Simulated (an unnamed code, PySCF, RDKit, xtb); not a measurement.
# C3H9ClTi: ranking a sample of isomers

A sample of isomers of C3H9ClTi is drawn. Aim: find which of them has the lowest free energy at 298.15 K, then its properties. The sample is small against all isomers, and the most stable one of this formula need not be in it. One structure proposed beforehand is put among the starts (marked given), to see whether the search confirms or beats it.

Plan: many cheap relaxations first (GFN2-xTB), then density-functional screening, relaxation at PBE0-D4/def2-SVP, vibrations (at GFN2-xTB) and a final energy. The numbers are computed, not measured.

1 further run of the same task is left out (set aside as unsound or not needed).

## Step 1: Candidates

Isomers were drawn by moving bonds and hydrogen atoms under normal valences; this is a sample, not all of them. O–O, O–halogen and N–halogen bonds and N–N–N chains are not drawn. That gives 1 candidate.

```
label                       SMILES     spin
 c625  [CH3][Ti]([CH3])([CH3])[Cl]  singlet
```

Candidates are built by distance geometry, with a force field where one applies, in up to four conformers (letters a to d). 6 more come from a given structure, shaken or with two atoms exchanged.

## Step 2: Search with GFN2-xTB

All 8 starts are relaxed the same way. One of them, c642 (given structure shaken), in full:

start.xyz reads:

```xyz
14
c642
C     -1.479128     0.788646     0.438714
C      1.251289     0.652514     1.443365
C      0.138391    -1.777823    -1.211027
Cl     0.545012     1.278101    -2.106502
Ti     0.365384    -0.208947    -0.437059
H     -1.968087     0.736417    -1.009883
H     -2.315553     0.108963     1.069902
H     -1.965126     2.200678    -0.152711
H      1.809543     0.218099     1.090637
H      1.289514     0.058391     2.333264
H      1.794783     1.912388     1.130777
H      0.390982    -2.451882    -0.215107
H      1.121391    -1.903247    -1.430606
H     -0.421992    -2.034887    -1.637596
```

Run with:

```
$ xtb start.xyz --gfn 2 --opt --uhf 2
```

Output, shortened:

```text
* xtb version 6.7.1
[...]
          :  # basis functions                  41          :
[...]
          :  # electrons                        32          :
[...]
          :  Hamiltonian                  GFN2-xTB          :
[...]
          :  net charge                          0          :
          :  unpaired electrons                  2          :
[...]
   *** convergence criteria satisfied after 18 iterations ***
[...]
   *** GEOMETRY OPTIMIZATION CONVERGED AFTER 35 ITERATIONS ***
[...]
   *** convergence criteria satisfied after 4 iterations ***
[...]
         ::                     SUMMARY                     ::
         :::::::::::::::::::::::::::::::::::::::::::::::::::::
         :: total energy             -17.091769981689 Eh    ::
         :: gradient norm              0.000450882685 Eh/a0 ::
         :: HOMO-LUMO gap              0.000795137140 eV    ::
         ::.................................................::
         :: SCC energy               -17.259820475621 Eh    ::
         :: -> isotropic ES            0.026045899655 Eh    ::
         :: -> anisotropic ES          0.000633306737 Eh    ::
         :: -> anisotropic XC          0.007049246632 Eh    ::
         :: -> dispersion             -0.007096652345 Eh    ::
         :: repulsion energy           0.168050493933 Eh    ::
         :: add. restraining           0.000000000000 Eh    ::
         :: total charge               0.000000000049 e     ::
         :::::::::::::::::::::::::::::::::::::::::::::::::::::
[...]
        17        0.5038           -0.2747793              -7.4771 (HOMO)
        18        0.4962           -0.2747501              -7.4763 (LUMO)
[...]
          | TOTAL ENERGY              -17.091769981689 Eh   |
          | GRADIENT NORM               0.000450882685 Eh/α |
          | HOMO-LUMO GAP               0.000795137140 eV   |
           -------------------------------------------------
[...]
```

## Step 3: Distinct minima at GFN2-xTB

8 of the 8 relaxations converged; 4 ended on a minimum already found. 4 distinct structures remain:

```
label    start                   SMILES after     spin  energy (kcal/mol)
 c640  altered  [CH3][C]1([CH3])[Cl][TiH3]1 ‡  singlet                0.0
c625a    given    [CH3][Ti]([CH3])([CH3])[Cl]  singlet               39.6
 c343  altered    [CH3][C]([CH3])[TiH3][Cl] ‡  triplet               53.1
 c642  altered    [CH3][Ti]([CH3])([CH3])[Cl]  triplet               89.9
```

‡ marks the bonded skeleton alone, with all bonds drawn single: no Lewis structure was assigned that passes a check against the bond lengths.

GFN2-xTB has no spin polarisation, so it can't rank spin states and is rough for open shells.

## Step 4: Second filter: single points

A choice of the minima (the low ones first, few conformers of a pattern, up to a cap) and the lowest that fell apart get a single point at r2SCAN-D4/def2-SVP on the tight-binding geometry, and one at HF/STO-3G for comparison. The lowest singlets are also tried as triplets at the same geometry (label ending in t). The first, c625a:

input.yaml reads:

```yaml
crystal:
  periodic: [false, false, false]
  atoms:
    - {symbol: C, position_ang: [-1.797813, 0.665065, -0.050560]}
    - {symbol: C, position_ang: [1.214622, 0.694836, 1.313726]}
    - {symbol: C, position_ang: [0.397156, -1.676398, -0.847398]}
    - {symbol: Cl, position_ang: [0.933687, 1.574062, -2.082774]}
    - {symbol: Ti, position_ang: [0.200346, 0.338032, -0.447440]}
    - {symbol: H, position_ang: [-2.400720, 0.436308, -0.944491]}
    - {symbol: H, position_ang: [-2.184960, 0.057507, 0.780669]}
    - {symbol: H, position_ang: [-1.962308, 1.725473, 0.201032]}
    - {symbol: H, position_ang: [2.285008, 0.464535, 1.186035]}
    - {symbol: H, position_ang: [0.842262, 0.105438, 2.165295]}
    - {symbol: H, position_ang: [1.132260, 1.761576, 1.580153]}
    - {symbol: H, position_ang: [0.046414, -2.324882, -0.030756]}
    - {symbol: H, position_ang: [1.455502, -1.917120, -1.040598]}
    - {symbol: H, position_ang: [-0.174556, -1.933632, -1.754194]}
basis:
  gaussian: {orbitals: def2-SVP}
hamiltonian: {xc: r2scan, dispersion: d4}
scf: {lower_state_search: off}
output: {orbitals: {seedname: orbitals}}
```

Run with:

```
$ dft run input.yaml --threads 2 --pin off --max-ram 6090MiB --events-out events.jsonl --progress --plain --runs-dir runs
```

Output, shortened:

```text
Warning: RAYON_NUM_THREADS=2 ignored (pool sized by the plan → 2); use --threads N
Functional definition: r2SCAN
  name "r2SCAN"
[...]
1571 factors; their error is unknown
[...]
mean field -38884.66106749 eV, -1428.9849372604 hartree, gradient 9.9e-6 eV, S^2 0.000000; 0 other end points of the search recorded, 0 dependent functions left out
reference -38884.66109768 eV, -1428.9849383698 hartree; 33, 33 occupied and 103, 103 virtual orbitals, 1571 factors
Total energy: -38884.74386884 eV, -1428.9879801540 hartree
Checks for a lower state left out: stability, starts, cluster_reference, orbital_swaps, neighbouring_geometries, increment
```

Wall time 1.9 s (2 threads of Intel Xeon 6975P-C (Granite Rapids), shared host); peak memory 0.2 GiB.

Relative energies in kcal/mol, each column from its lowest structure that stays in one piece:

```csv
label,SMILES,spin,GFN2-xTB,HF/STO-3G,r2SCAN-D4/def2-SVP
c625a,[CH3][Ti]([CH3])([CH3])[Cl],singlet,39.6,0.0,0.0
c642,[CH3][Ti]([CH3])([CH3])[Cl],triplet,89.9,125.9,68.9
c640,[CH3][C]1([CH3])[Cl][TiH3]1 ‡,singlet,0.0,97.0,87.9
c343,[CH3][C]([CH3])[TiH3][Cl] ‡,triplet,53.1,127.9,120.2
c640t,[CH3][C]1([CH3])[Cl][TiH3]1 ‡,triplet,–,–,152.3
```

‡ marks the bonded skeleton alone, with all bonds drawn single: no Lewis structure was assigned that passes a check against the bond lengths.

## Step 5: Third filter: density-functional geometries

3 candidates are relaxed at PBE0-D4/def2-SVP (chosen among the lowest in one piece, with other spins of them). The first, c625a:

input.yaml reads:

```yaml
crystal:
  periodic: [false, false, false]
  atoms:
    - symbol: C
      position_ang: [-1.797813, 0.665065, -0.050560]
    - symbol: C
      position_ang: [1.214622, 0.694836, 1.313726]
    - symbol: C
      position_ang: [0.397156, -1.676398, -0.847398]
    - symbol: Cl
      position_ang: [0.933687, 1.574062, -2.082774]
    - symbol: Ti
      position_ang: [0.200346, 0.338032, -0.447440]
    - symbol: H
      position_ang: [-2.400720, 0.436308, -0.944491]
    - symbol: H
      position_ang: [-2.184960, 0.057507, 0.780669]
    - symbol: H
      position_ang: [-1.962308, 1.725473, 0.201032]
    - symbol: H
      position_ang: [2.285008, 0.464535, 1.186035]
    - symbol: H
      position_ang: [0.842262, 0.105438, 2.165295]
    - symbol: H
      position_ang: [1.132260, 1.761576, 1.580153]
    - symbol: H
      position_ang: [0.046414, -2.324882, -0.030756]
    - symbol: H
      position_ang: [1.455502, -1.917120, -1.040598]
    - symbol: H
      position_ang: [-0.174556, -1.933632, -1.754194]
basis:
  gaussian:
    orbitals: def2-SVP
scf:
  lower_state_search: off
relax:
  f_tol: 0.006
hamiltonian:
  xc: {name: PBE0}
  dispersion: d4
```

Run with:

```
$ dft run input.yaml --threads 2 --pin off --max-ram 6090MiB --events-out events.jsonl --progress --plain --runs-dir runs
```

Output, shortened:

```text
Warning: RAYON_NUM_THREADS=2 ignored (pool sized by the plan → 2); use --threads N
[...]
Functional definition: PBE0
  name "PBE0"
[...]
1562 factors; integrals over basis functions are off by at most 3.6e-4 eV
[...]
mean field -38874.14713274 eV, -1428.5985572851 hartree, gradient 3.4e-6 eV, S^2 0.000000; 0 other end points of the search recorded, 0 dependent functions left out
[...]
Atom 10 at     1.101576     1.751154     1.576657 Å, force     0.000699    -0.002933     0.001878 eV/Å
Atom 11 at     0.023612    -2.233641     0.027259 Å, force     0.001606     0.002290    -0.003677 eV/Å
Atom 12 at     1.456546    -1.899493    -1.014992 Å, force    -0.002028    -0.001925     0.000933 eV/Å
Atom 13 at    -0.192671    -1.918648    -1.734814 Å, force     0.000961    -0.001818     0.002410 eV/Å
Dipole moment:    -0.132610    -0.224694     0.297098 e Å
Checks for a lower state left out: stability, starts, cluster_reference, orbital_swaps, neighbouring_geometries, increment
```

It took 13 s on 2 threads of Intel Xeon 6975P-C (Granite Rapids), shared host; peak memory 0.38 GiB.

Energy change by step (eV): 0.0000, -0.0419, -0.0436, -0.0439.

After the run. Bond lengths: C1–Ti5 2.040 Å, C2–Ti5 2.040 Å, C3–Ti5 2.040 Å, Cl4–Ti5 2.201 Å, C1–H6 1.103 Å, C1–H7 1.104 Å, C1–H8 1.103 Å, C2–H9 1.103 Å, C2–H10 1.104 Å, C2–H11 1.103 Å, C3–H12 1.104 Å, C3–H13 1.103 Å, C3–H14 1.103 Å. Some angles: C1–Ti5–C2 106.7°, C1–Ti5–C3 106.7°, C1–Ti5–Cl4 112.1°, C2–Ti5–C3 106.7°, C2–Ti5–Cl4 112.1°, C3–Ti5–Cl4 112.1°, Ti5–C1–H6 109.8°, Ti5–C1–H7 109.0°, Ti5–C1–H8 109.8°, Ti5–C2–H9 109.7°.

## Step 6: After refinement

| label | spin | r2SCAN-D4/def2-SVP (kcal/mol) | PBE0-D4/def2-SVP, relaxed (kcal/mol) | time |
| --- | --- | --- | --- | --- |
| c625a | singlet | 0.0 | 0.0 | 13 s |
| c642 | triplet | 68.9 | 50.8 | 4.2 min |
| c640 | singlet | 87.9 | 80.1 | 25 s |

c625a: Bond lengths: C1–Ti5 2.040 Å, C2–Ti5 2.040 Å, C3–Ti5 2.040 Å, Cl4–Ti5 2.201 Å, C1–H6 1.103 Å, C1–H7 1.104 Å, C1–H8 1.103 Å, C2–H9 1.103 Å, C2–H10 1.104 Å, C2–H11 1.103 Å, C3–H12 1.104 Å, C3–H13 1.103 Å, C3–H14 1.103 Å. Some angles: C1–Ti5–C2 106.7°, C1–Ti5–C3 106.7°, C1–Ti5–Cl4 112.1°, C2–Ti5–C3 106.7°, C2–Ti5–Cl4 112.1°, C3–Ti5–Cl4 112.1°, Ti5–C1–H6 109.8°, Ti5–C1–H7 109.0°, Ti5–C1–H8 109.8°, Ti5–C2–H9 109.7°.

c642: Bond lengths: C1–Ti5 2.083 Å, C2–Ti5 2.195 Å, C3–Ti5 2.199 Å, Cl4–Ti5 2.243 Å, C1–H6 1.107 Å, C1–H7 1.105 Å, C1–H8 1.104 Å, C2–H9 1.093 Å, C2–H10 1.101 Å, C2–H11 1.108 Å, C3–H12 1.094 Å, C3–H13 1.100 Å, C3–H14 1.110 Å. Some angles: C1–Ti5–C2 116.7°, C1–Ti5–C3 107.7°, C1–Ti5–Cl4 118.2°, C2–Ti5–C3 67.5°, C2–Ti5–Cl4 111.7°, C3–Ti5–Cl4 125.2°, Ti5–C1–H6 109.5°, Ti5–C1–H7 111.7°, Ti5–C1–H8 110.9°, Ti5–C2–H9 133.1°.

c640: Bond lengths: C1–C3 1.496 Å, C2–C3 1.496 Å, C3–Ti5 2.032 Å, Cl4–Ti5 2.421 Å, C1–H6 1.101 Å, C1–H7 1.102 Å, C1–H8 1.103 Å, C2–H9 1.101 Å, C2–H10 1.102 Å, C2–H11 1.103 Å, Ti5–H12 1.691 Å, Ti5–H13 1.711 Å, Ti5–H14 1.711 Å. Some angles: C1–C3–C2 118.1°, C1–C3–Ti5 118.4°, C2–C3–Ti5 118.5°, C3–Ti5–Cl4 50.9°, C3–C1–H6 112.4°, C3–C1–H7 107.3°, C3–C1–H8 112.6°, C3–C2–H9 112.4°, C3–C2–H10 107.2°, C3–C2–H11 112.6°.

## Step 7: Harmonic analysis of the finalists

The lowest few in one piece go on as finalists. In this search the thermal terms come from GFN2-xTB at its own nearest minimum. The first, c625a:

start.xyz reads:

```xyz
14
c625a
C     -1.778431     0.661094    -0.054422
C      1.203397     0.688739     1.296369
C      0.394747    -1.656902    -0.838079
Cl     0.935598     1.585553    -2.096453
Ti     0.197510     0.334641    -0.442741
H     -2.378644     0.424351    -0.949573
H     -2.092548     0.012864     0.782394
H     -1.934909     1.718525     0.219498
H      2.272146     0.448309     1.163521
H      0.778971     0.054255     2.094074
H      1.101576     1.751154     1.576657
H      0.023612    -2.233641     0.027259
H      1.456546    -1.899493    -1.014992
H     -0.192671    -1.918648    -1.734814
```

Run with:

```
$ xtb start.xyz --gfn 2 --ohess tight
```

Output, shortened:

```text
[...]
         ::                     SUMMARY                     ::
         :::::::::::::::::::::::::::::::::::::::::::::::::::::
         :: total energy             -17.171936841049 Eh    ::
         :: gradient norm              0.000058904124 Eh/a0 ::
         :: HOMO-LUMO gap              2.024803168109 eV    ::
         ::.................................................::
         :: SCC energy               -17.344330298950 Eh    ::
         :: -> isotropic ES            0.030625901305 Eh    ::
         :: -> anisotropic ES          0.001575215699 Eh    ::
         :: -> anisotropic XC          0.004784811972 Eh    ::
         :: -> dispersion             -0.007475650468 Eh    ::
         :: repulsion energy           0.172393457902 Eh    ::
         :: add. restraining           0.000000000000 Eh    ::
         :: total charge              -0.000000000000 e     ::
         :::::::::::::::::::::::::::::::::::::::::::::::::::::
[...]
          | TOTAL ENERGY              -17.171936841076 Eh   |
          | TOTAL ENTHALPY            -17.059119532294 Eh   |
          | TOTAL FREE ENERGY         -17.106444758760 Eh   |
          | GRADIENT NORM               0.000059004635 Eh/α |
[...]
```

## Step 8: Zero-point energy and free-energy terms

As xtb prints them, at 298.15 K, with its own treatment of low modes:

```csv
label,SMILES,spin,lowest mode (cm⁻¹),zero-point (kcal/mol),G − E (kcal/mol)
c625a,[CH3][Ti]([CH3])([CH3])[Cl],singlet,40,63.3,41.1
c642,[CH3][Ti]([CH3])([CH3])[Cl] ‡,triplet,53,62.1,38.3
c640,[CH3][C]1([CH3])[Cl][TiH3]1 ‡,singlet,110,61.0,40.4
```

‡ marks the bonded skeleton alone, with all bonds drawn single: no Lewis structure was assigned that passes a check against the bond lengths.

## Step 9: The final energy

Single points at CCSD(T)/def2-SVP + MP2/def2-TZVPP - MP2/def2-SVP on the refined geometries decide the order.

c625a, CCSD(T)/def2-SVP:

input.yaml reads:

```yaml
crystal:
  periodic: [false, false, false]
  atoms:
    - {symbol: C, position_ang: [-1.778431, 0.661094, -0.054422]}
    - {symbol: C, position_ang: [1.203397, 0.688739, 1.296369]}
    - {symbol: C, position_ang: [0.394747, -1.656902, -0.838079]}
    - {symbol: Cl, position_ang: [0.935598, 1.585553, -2.096453]}
    - {symbol: Ti, position_ang: [0.197510, 0.334641, -0.442741]}
    - {symbol: H, position_ang: [-2.378644, 0.424351, -0.949573]}
    - {symbol: H, position_ang: [-2.092548, 0.012864, 0.782394]}
    - {symbol: H, position_ang: [-1.934909, 1.718525, 0.219498]}
    - {symbol: H, position_ang: [2.272146, 0.448309, 1.163521]}
    - {symbol: H, position_ang: [0.778971, 0.054255, 2.094074]}
    - {symbol: H, position_ang: [1.101576, 1.751154, 1.576657]}
    - {symbol: H, position_ang: [0.023612, -2.233641, 0.027259]}
    - {symbol: H, position_ang: [1.456546, -1.899493, -1.014992]}
    - {symbol: H, position_ang: [-0.192671, -1.918648, -1.734814]}
basis:
  gaussian: {orbitals: def2-SVP}
correlation: {method: ccsd_t, frozen_orbitals: {H: 0, Cl: 5, C: 1, Ti: 5}}
```

Run with:

```
$ dft run input.yaml --threads 2 --pin off --max-ram 6090MiB --events-out events.jsonl --progress --plain --runs-dir runs
```

Output, shortened:

```text
Warning: RAYON_NUM_THREADS=2 ignored (pool sized by the plan → 2); use --threads N
Functional definition: HF
  name "HF"
[...]
1420 factors; integrals over basis functions are off by at most 1.1e-3 eV
[...]
mean field -38815.05971726 eV, -1426.4271348170 hartree, gradient 2.7e-6 eV, S^2 0.000000; 0 other end points of the search recorded, 0 dependent functions left out
13 core orbitals not correlated: weight in the atoms' cores, before any rotation towards them, 1.000 or more for the frozen orbitals, at most 0.000 for the correlated occupied ones
reference -38815.05971726 eV, -1426.4271348170 hartree; 20, 20 occupied and 103, 103 virtual orbitals, 1420 factors
second order -24.06425116 eV of doubles, -0.00000000 eV of singles
cycle   1  -24.81734966 eV  change   -7.5e-1 eV  update   1.7e-1
[...]
cycle  12  -25.71747863 eV  change   -1.9e-5 eV  update   2.4e-5
perturbative correction -1.04729723 eV, -0.0384874632 hartree
Total energy: -38841.82449312 eV, -1427.4107221881 hartree
```

It took 14 s on 2 threads of Intel Xeon 6975P-C (Granite Rapids), shared host; peak memory 1.1 GiB.

## Step 10: c625a at MP2/def2-TZVPP

Edit input.yaml of step 9 so:

```diff
@@ -18,3 +18,6 @@
 basis:
-  gaussian: {orbitals: def2-SVP}
-correlation: {method: ccsd_t, frozen_orbitals: {H: 0, Cl: 5, C: 1, Ti: 5}}
+  gaussian:
+    orbitals: def2-TZVPP
+correlation:
+  method: mp2
+  frozen_orbitals: {H: 0, Cl: 5, C: 1, Ti: 5}
```

Run with:

```
$ dft run input.yaml --threads 2 --pin off --max-ram 6090MiB --events-out events.jsonl --progress --plain --runs-dir runs
```

Output, shortened:

```text
Warning: RAYON_NUM_THREADS=2 ignored (pool sized by the plan → 2); use --threads N
[... 2 set-up lines as earlier in the session ...]
[...]
1941 factors; integrals over basis functions are off by at most 1.1e-3 eV
[...]
mean field -38826.32168585 eV, -1426.8410045290 hartree, gradient 1.4e-6 eV, S^2 0.000000; 0 other end points of the search recorded, 0 dependent functions left out
13 core orbitals not correlated: weight in the atoms' cores, before any rotation towards them, 1.000 or more for the frozen orbitals, at most 0.000 for the correlated occupied ones
reference -38826.32168585 eV, -1426.8410045290 hartree; 20, 20 occupied and 292, 292 virtual orbitals, 1941 factors
second order -31.86814095 eV of doubles, -0.00000000 eV of singles
Total energy: -38858.18982681 eV, -1428.0121371080 hartree
```

It took 10 s on 2 threads of Intel Xeon 6975P-C (Granite Rapids), shared host; peak memory 1.1 GiB.

## Step 11: c642 at CCSD(T)/def2-SVP

input.yaml reads:

```yaml
crystal:
  periodic: [false, false, false]
  atoms:
    - {symbol: C, position_ang: [-1.913001, 0.879966, -0.069639]}
    - {symbol: C, position_ang: [1.470877, 0.034842, 0.979769]}
    - {symbol: C, position_ang: [0.487651, -1.554309, -0.589956]}
    - {symbol: Cl, position_ang: [0.998688, 2.079283, -2.034869]}
    - {symbol: Ti, position_ang: [0.077629, 0.605724, -0.617410]}
    - {symbol: H, position_ang: [-2.572685, 0.421065, -0.830940]}
    - {symbol: H, position_ang: [-2.136383, 0.410427, 0.905031]}
    - {symbol: H, position_ang: [-2.161630, 1.953839, -0.010908]}
    - {symbol: H, position_ang: [2.205039, -0.768824, 1.078784]}
    - {symbol: H, position_ang: [0.781730, 0.080132, 1.837060]}
    - {symbol: H, position_ang: [1.970512, 1.005418, 0.787751]}
    - {symbol: H, position_ang: [0.649816, -2.246796, 0.240808]}
    - {symbol: H, position_ang: [1.242314, -1.666813, -1.381860]}
    - {symbol: H, position_ang: [-0.544153, -1.656544, -0.987455]}
basis:
  gaussian:
    orbitals: def2-SVP
total_charge: 0
magnetization:
  spin_polarized: true
  initial_magnetization: 2
correlation:
  method: ccsd_t
  frozen_orbitals: {H: 0, Cl: 5, C: 1, Ti: 5}
scf:
  omitted_lower_state_checks: [cluster_reference]
```

Run with:

```
$ dft run input.yaml --threads 2 --pin off --max-ram 6090MiB --events-out events.jsonl --progress --plain --runs-dir runs
```

Output, shortened:

```text
Warning: RAYON_NUM_THREADS=2 ignored (pool sized by the plan → 2); use --threads N
[... 2 set-up lines as earlier in the session ...]
[...]
1418 factors; integrals over basis functions are off by at most 1.4e-3 eV
[...]
mean field -38814.07040271 eV, -1426.3907781776 hartree, gradient 2.4e-6 eV, S^2 2.027485; 9 other end points of the search recorded, 0 dependent functions left out
13 core orbitals not correlated: weight in the atoms' cores, before any rotation towards them, 1.000 or more for the frozen orbitals, at most 0.000 for the correlated occupied ones
reference -38814.07040271 eV, -1426.3907781776 hartree; 21, 19 occupied and 102, 104 virtual orbitals, 1418 factors
second order -22.43046586 eV of doubles, -0.00000000 eV of singles
cycle   1  -23.77912362 eV  change    -1.3e0 eV  update   1.3e-1
[...]
cycle  24  -24.65501611 eV  change   -2.8e-5 eV  update   4.0e-5
perturbative correction -0.85076452 eV, -0.0312650195 hartree
Total energy: -38839.57618333 eV, -1427.3280983273 hartree
Checks for a lower state left out: cluster_reference
```

Run time: 90 s. Hardware: 2 threads of Intel Xeon 6975P-C (Granite Rapids), shared host; peak memory 2.6 GiB.

(Part 1 of 2 ends here.)
